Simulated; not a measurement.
# C3GaN3O3: the cost of one run

Program: an electronic-structure code, Gaussian basis. Level of theory: the settings change from run to run. These are calculated values, not measurements.

**1. The relaxed structure**

An earlier PBE0-D4 in a triple-zeta def2 set relaxation fixed the geometry.

SMILES `O=C=[N][Ga]([N]=C=O)[N]=C=O`, 10 atoms, charge 0, spin multiplicity 1.

Atoms are counted from 1 here; the program's logs count them from 0.

Bond lengths: O1–C2 1.162 Å, C2–N3 1.204 Å, N3–Ga4 1.806 Å, Ga4–N5 1.806 Å, Ga4–N8 1.806 Å, N5–C6 1.204 Å, C6–O7 1.162 Å, N8–C9 1.204 Å, C9–O10 1.162 Å. Angles: O1–C2–N3 176.2°, C2–N3–Ga4 141.7°, N3–Ga4–N5 120.0°, N3–Ga4–N8 120.0°, N5–Ga4–N8 120.0°, Ga4–N5–C6 141.8°, N5–C6–O7 176.2°, Ga4–N8–C9 141.8°, N8–C9–O10 176.2°.

**2. B97/def2-SVPD**

This run has a grid of angular degree 23, high accuracy.

in.yaml reads:

```yaml
crystal:
  periodic: [false, false, false]
  atoms:
    - {symbol: O, position_ang: [-0.846441, 0.572363, -3.828951]}
    - {symbol: C, position_ang: [-0.861745, 0.474879, -2.671646]}
    - {symbol: N, position_ang: [-0.955162, 0.395817, -1.473893]}
    - {symbol: Ga, position_ang: [0.007982, -0.004931, 0.000522]}
    - {symbol: N, position_ang: [-0.764504, 0.068498, 1.631436]}
    - {symbol: C, position_ang: [-1.811717, 0.315053, 2.171902]}
    - {symbol: O, position_ang: [-2.787596, 0.537260, 2.761294]}
    - {symbol: N, position_ang: [1.743671, -0.479073, -0.156234]}
    - {symbol: C, position_ang: [2.698487, -0.805341, 0.500574]}
    - {symbol: O, position_ang: [3.660024, -1.125628, 1.067996]}
basis:
  gaussian: {orbitals: def2-SVPD, final_grid: {core_spheres: 8, valence_spheres: 7, degree: 23}}
hamiltonian: {xc: {name: B97}}
accuracy: high
```

Command:

```
$ dft run in.yaml --threads 2 --pin off --events-out ev --progress --plain --max-ram 32768MiB --backend cpu
```

What time and memory should one allow on 2 threads of AMD EPYC 7R13, shared host?

About 21 s, with a peak of 1.7 GiB.
